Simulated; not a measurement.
# [C9H8BiF3NO2]+ at CCSD/ANO-RCC-VDZ (sfX2C, accuracy low)

What is the energy change on altering one bond length of [C9H8BiF3NO2]+ at CCSD/ANO-RCC-VDZ (sfX2C, accuracy low)? 

Program for the calculation: unnamed code.

5 further runs of the same task are left out: 1 for a known fault of the program, 2 that didn't finish, 2 set aside as unsound or not needed.

**1. The molecule**

The species is [C9H8BiF3NO2]+ (24 atoms), meant as a singlet with charge +1. The shape comes from GFN2-xTB, which is rough for such elements, and wasn't checked as a minimum.

Some bond lengths: N2–C3 1.342 Å, C3–C4 1.402 Å, Bi1–C5 2.332 Å, C4–C5 1.454 Å, N2–C6 1.325 Å, C5–C6 1.452 Å, Bi1–O11 2.268 Å, O11–C12 1.265 Å, C12–C13 1.485 Å, C12–C14 1.417 Å, C14–C15 1.367 Å, C15–C16 1.546 Å, C16–F17 1.331 Å, C16–F18 1.330 Å, C16–F19 1.331 Å, Bi1–O20 2.202 Å. Some angles: N2–C3–C4 112.1°, C3–N2–C6 108.1°, C3–C4–C5 105.2°, Bi1–C5–C4 79.0°, Bi1–C5–C6 83.2°, C4–C5–C6 103.4°, C5–Bi1–O11 97.5°, C5–Bi1–O20 93.9°, O11–Bi1–O20 81.3°, N2–C6–C5 111.3°.

**2. A single-point energy at CCSD/ANO-RCC-VDZ (sfX2C, accuracy low)**

File job.yaml:

```yaml
basis:
  gaussian:
    orbitals: ANO-RCC-VDZ.json
crystal:
  periodic: [false, false, false]
  atoms:
    - symbol: Bi
      position_ang: [1.212000, 0.455470, 1.272350]
    - symbol: N
      position_ang: [3.907890, 1.054850, 0.525190]
    - symbol: C
      position_ang: [3.802900, -0.282560, 0.545040]
    - symbol: C
      position_ang: [2.766430, -0.742540, -0.278960]
    - symbol: C
      position_ang: [2.175210, 0.456480, -0.851980]
    - symbol: C
      position_ang: [2.982180, 1.527530, -0.296120]
    - symbol: H
      position_ang: [4.493310, -0.870330, 1.120970]
    - symbol: H
      position_ang: [2.540770, -1.755090, -0.551070]
    - symbol: H
      position_ang: [1.563060, 0.505310, -1.732020]
    - symbol: H
      position_ang: [2.930180, 2.571850, -0.541510]
    - symbol: O
      position_ang: [-0.677920, 1.591040, 0.741560]
    - symbol: C
      position_ang: [-1.766090, 1.170060, 0.252590]
    - symbol: C
      position_ang: [-2.806280, 2.180970, -0.065620]
    - symbol: C
      position_ang: [-2.070790, -0.188650, -0.011310]
    - symbol: C
      position_ang: [-1.259280, -1.245760, 0.293870]
    - symbol: C
      position_ang: [-1.752620, -2.677710, -0.016570]
    - symbol: F
      position_ang: [-2.041520, -3.322920, 1.110710]
    - symbol: F
      position_ang: [-2.840010, -2.681920, -0.782610]
    - symbol: F
      position_ang: [-0.800270, -3.356830, -0.652700]
    - symbol: O
      position_ang: [-0.097930, -1.261630, 0.842240]
    - symbol: H
      position_ang: [-2.472800, 3.176830, 0.212850]
    - symbol: H
      position_ang: [-3.028870, 2.153420, -1.132170]
    - symbol: H
      position_ang: [-3.731560, 1.940280, 0.456930]
    - symbol: H
      position_ang: [-3.027990, -0.398140, -0.461660]
total_charge: 1
correlation:
  method: ccsd
accuracy: low
output: {orbitals: {seedname: orbitals}}
```

The basis set ANO-RCC-VDZ is read from a file made from the Basis Set Exchange's data (not shown).

Command:

```bash
$ dft run job.yaml --threads 8 --pin off --max-ram 17400MiB --events-out events.jsonl --progress --plain --runs-dir runs
```

The program printed:

```text
Warning: RAYON_NUM_THREADS=8 ignored (pool sized by the plan → 8); use --threads N
Functional definition: HF
  name "HF"
  exchange = exact_x
  correlation = 0
2763 factors; integrals over basis functions are off by at most 5.3e-4 eV
mean field evaluation 1: about -609033.6870 eV, gradient 7.3e1 eV
mean field evaluation 2: about -609034.9582 eV, gradient 7.3e1 eV
mean field evaluation 4: about -609047.3300 eV, gradient 7.6e0 eV
mean field evaluation 8: about -609047.5815 eV, gradient 1.0e0 eV
mean field evaluation 16: about -609047.5859 eV, gradient 1.1e-5 eV
mean field -609047.58585666 eV, -22382.0859529513 hartree, gradient 1.4e-6 eV, S^2 0.000000; 0 other end points of the search recorded, 0 dependent functions left out
49 core orbitals not correlated: weight in the atoms' cores, before any rotation towards them, 1.000 or more for the frozen orbitals, at most 0.000 for the correlated occupied ones
reference -609047.58585666 eV, -22382.0859529513 hartree; 48, 48 occupied and 101, 101 virtual orbitals, 2763 factors
second order -42.59176372 eV of doubles, -0.00000000 eV of singles
cycle   1  -41.46656782 eV  change     1.1e0 eV  update   2.2e-1
cycle   2  -43.07418770 eV  change    -1.6e0 eV  update   7.2e-2
cycle   3  -43.52036427 eV  change   -4.5e-1 eV  update   3.8e-2
cycle   4  -43.54659636 eV  change   -2.6e-2 eV  update   1.1e-2
cycle   5  -43.54289478 eV  change    3.7e-3 eV  update   5.1e-3
cycle   6  -43.54222156 eV  change    6.7e-4 eV  update   1.7e-3
cycle   7  -43.54037951 eV  change    1.8e-3 eV  update   7.0e-4
cycle   8  -43.53988850 eV  change    4.9e-4 eV  update   2.6e-4
cycle   9  -43.54008482 eV  change   -2.0e-4 eV  update   1.1e-4
cycle  10  -43.54022864 eV  change   -1.4e-4 eV  update   5.5e-5
cycle  11  -43.54017723 eV  change    5.1e-5 eV  update   3.1e-5
Total energy: -609091.12603389 eV, -22383.6860249520 hartree
Relativity: scalar
```

Wall time 26 s (8 threads of Intel Xeon 6975P-C (Granite Rapids), shared host); peak memory 3.7 GiB.

**3. The distorted shape at the same level**

File job.yaml:

```yaml
basis:
  gaussian:
    orbitals: ANO-RCC-VDZ.json
crystal:
  periodic: [false, false, false]
  atoms:
    - symbol: Bi
      position_ang: [1.302268, 0.860510, 1.381199]
    - symbol: N
      position_ang: [3.998158, 1.459890, 0.634039]
    - symbol: C
      position_ang: [3.893168, 0.122480, 0.653889]
    - symbol: C
      position_ang: [2.856698, -0.337500, -0.170111]
    - symbol: C
      position_ang: [2.265478, 0.861520, -0.743131]
    - symbol: C
      position_ang: [3.072448, 1.932570, -0.187271]
    - symbol: H
      position_ang: [4.583578, -0.465290, 1.229819]
    - symbol: H
      position_ang: [2.540770, -1.755090, -0.551070]
    - symbol: H
      position_ang: [1.653328, 0.910350, -1.623171]
    - symbol: H
      position_ang: [3.020448, 2.976890, -0.432661]
    - symbol: O
      position_ang: [-0.587652, 1.996080, 0.850409]
    - symbol: C
      position_ang: [-1.675822, 1.575100, 0.361439]
    - symbol: C
      position_ang: [-2.716012, 2.586010, 0.043229]
    - symbol: C
      position_ang: [-1.980522, 0.216390, 0.097539]
    - symbol: C
      position_ang: [-1.169012, -0.840720, 0.402719]
    - symbol: C
      position_ang: [-1.662352, -2.272670, 0.092279]
    - symbol: F
      position_ang: [-1.951252, -2.917880, 1.219559]
    - symbol: F
      position_ang: [-2.749742, -2.276880, -0.673761]
    - symbol: F
      position_ang: [-0.710002, -2.951790, -0.543851]
    - symbol: O
      position_ang: [-0.007662, -0.856590, 0.951089]
    - symbol: H
      position_ang: [-2.382532, 3.581870, 0.321699]
    - symbol: H
      position_ang: [-2.938602, 2.558460, -1.023321]
    - symbol: H
      position_ang: [-3.641292, 2.345320, 0.565779]
    - symbol: H
      position_ang: [-2.937722, 0.006900, -0.352811]
total_charge: 1
correlation:
  method: ccsd
accuracy: low
output: {orbitals: {seedname: orbitals}}
```

The basis set ANO-RCC-VDZ is read from a file made from the Basis Set Exchange's data (not shown).

Command:

```bash
$ dft run job.yaml --threads 8 --pin off --max-ram 17400MiB --events-out events.jsonl --progress --plain --runs-dir runs
```

The program printed, cut to the lines that bear on the results:

```text
Warning: RAYON_NUM_THREADS=8 ignored (pool sized by the plan → 8); use --threads N
[... 2 set-up lines as earlier in the session ...]
[...]
2763 factors; integrals over basis functions are off by at most 5.3e-4 eV
[...]
mean field -609045.75812751 eV, -22382.0187851439 hartree, gradient 1.3e-6 eV, S^2 0.000000; 0 other end points of the search recorded, 0 dependent functions left out
49 core orbitals not correlated: weight in the atoms' cores, before any rotation towards them, 1.000 or more for the frozen orbitals, at most 0.000 for the correlated occupied ones
reference -609045.75812751 eV, -22382.0187851439 hartree; 48, 48 occupied and 101, 101 virtual orbitals, 2763 factors
second order -42.93151093 eV of doubles, -0.00000000 eV of singles
cycle   1  -41.77799956 eV  change     1.2e0 eV  update   2.3e-1
[...]
cycle  11  -43.93551622 eV  change    5.5e-5 eV  update   3.0e-5
Total energy: -609089.69364373 eV, -22383.6333855845 hartree
Relativity: scalar
```

Run time: 26 s. Hardware: 8 threads of Intel Xeon 6975P-C (Granite Rapids), shared host; peak memory 3.7 GiB.

**4. Results**

At CCSD/ANO-RCC-VDZ (sfX2C, accuracy low), 49 core orbitals frozen:

| quantity | value |
| --- | --- |
| first shape: total energy | -22383.68602 Eh |
| first shape: HOMO energy (Hartree–Fock orbitals) | -14.61 eV |
| first shape: LUMO energy (Hartree–Fock orbitals) | -3.59 eV |
| first shape: HOMO–LUMO gap (Hartree–Fock orbitals) | 11.02 eV |
| first shape: correlation energy (49 core orbitals frozen) | -1600.1 mEh |
| first shape: T1 diagnostic | 0.016 |
| distorted shape: total energy | -22383.63339 Eh |
| distorted shape: HOMO energy (Hartree–Fock orbitals) | -14.54 eV |
| distorted shape: LUMO energy (Hartree–Fock orbitals) | -3.55 eV |
| distorted shape: HOMO–LUMO gap (Hartree–Fock orbitals) | 11.00 eV |
| distorted shape: correlation energy (49 core orbitals frozen) | -1614.6 mEh |
| distorted shape: T1 diagnostic | 0.016 |
| energy change with the C4–H8 bond stretched from 1.072 to 1.501 Å | 1.432 eV |

In words: With the C4–H8 bond stretched from 1.072 to 1.501 Å the energy rises by 1.43 eV (33 kcal/mol). The first shape isn't relaxed at this level, so the change isn't measured from a minimum. The accuracy setting (first shape) is loose, so the last digits carry no meaning. The accuracy setting (distorted shape) is loose, so the last digits carry no meaning.
